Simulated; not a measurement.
**MnCuO2 (C2/m): one cell, many starting occupations**

Program: an electronic-structure code. Level of theory: DFT r²SCAN+U (U_eff = 4 eV on Cu d, Mn d, around-mean-field double counting), plane waves, PAW. These are calculated values, not measurements.

The COD entry that gives the cell may itself be a prediction, so a difference from it is no test against experiment.

## 1. The starting structure

It takes space group C2/m (No. 12, monoclinic). The conventional cell has a = 5.530 Å, b = 2.884 Å, c = 5.898 Å, α = 90.00°, β = 104.60°, γ = 90.00°. Mn (site symmetry 2/m) has 6 O at 1.79 to 2.24 Å as nearest neighbours. Around Cu (site symmetry 2/m) lie 2 O at 2.04 Å. Around O (site symmetry m) lie 3 Mn at 1.79 to 2.24 Å and 1 Cu at 2.04 Å.

Structure file:

```cif
data_structure
_symmetry_space_group_name_H-M 'P 1'
_symmetry_Int_Tables_number 1
_cell_length_a 3.1184
_cell_length_b 3.1184
_cell_length_c 5.8980
_cell_angle_alpha 102.915
_cell_angle_beta 102.915
_cell_angle_gamma 55.086
_cell_volume 45.51
loop_
_atom_site_label
_atom_site_type_symbol
_atom_site_fract_x
_atom_site_fract_y
_atom_site_fract_z
_atom_site_occupancy
Mn1 Mn 0.00000 0.00000 0.00000 1
Cu1 Cu 0.50000 0.50000 0.50000 1
O1 O 0.41600 0.41600 0.14300 1
O2 O 0.58400 0.58400 0.85700 1
```

Magnetic order typed: ferromagnetic.

The runs: from atoms, symmetry kept, no search; natural orbitals of the symmetric run, filled by rank; random orbitals: single harmonics, high spin; random orbitals: fully mixed, high spin; random orbitals: mixed in pairs, high spin; from atoms, default search.

## 2. From atoms, symmetry kept, no search

Contents of input.yaml:

```yaml
crystal:
  lattice:
    - [2.76500025, -1.44200013, 0.0]
    - [2.76500025, 1.44200013, 0.0]
    - [-1.48671013, 0.0, 5.70755052]
  atoms:
    - { symbol: Mn, position: [0.0, 0.0, 0.0], spin: 5.0 }
    - { symbol: Cu, position: [0.5, 0.5, 0.5], spin: 1.0 }
    - { symbol: O, position: [0.416, 0.416, 0.143] }
    - { symbol: O, position: [0.584, 0.584, 0.857] }
basis:
  ecutwfc: 500
  ecutrho_ratio: 4
kpoints:
  mp_grid: { grid: [7, 7, 4] }
hamiltonian:
  xc: r2scan
  hubbard:
    sites: [{ site: 0, l: d, u_eff: 4.0 }, { site: 1, l: d, u_eff: 4.0 }]
    double_counting: amf
scf:
  occupations: { method: gaussian, width: 0.05 }
  lower_state_search: "off"
  max_iter: 150
output:
  forces: true
  stress: true
  eigenvalues: true
  populations: true
  hubbard: { sites: [{ site: 0, l: d }, { site: 1, l: d }] }
magnetization:
  spin_polarized: true
```

On the command line:

```bash
$ dft run input.yaml --threads 4 --pin off --max-ram 6144MiB --backend cpu --events-out ev --progress --plain --runs-dir out
```

**Question.** How long does this run take on 4 threads of Arm Neoverse V2, shared host, and how much memory does it need?

About 12 s, with a peak of 0.68 GiB.
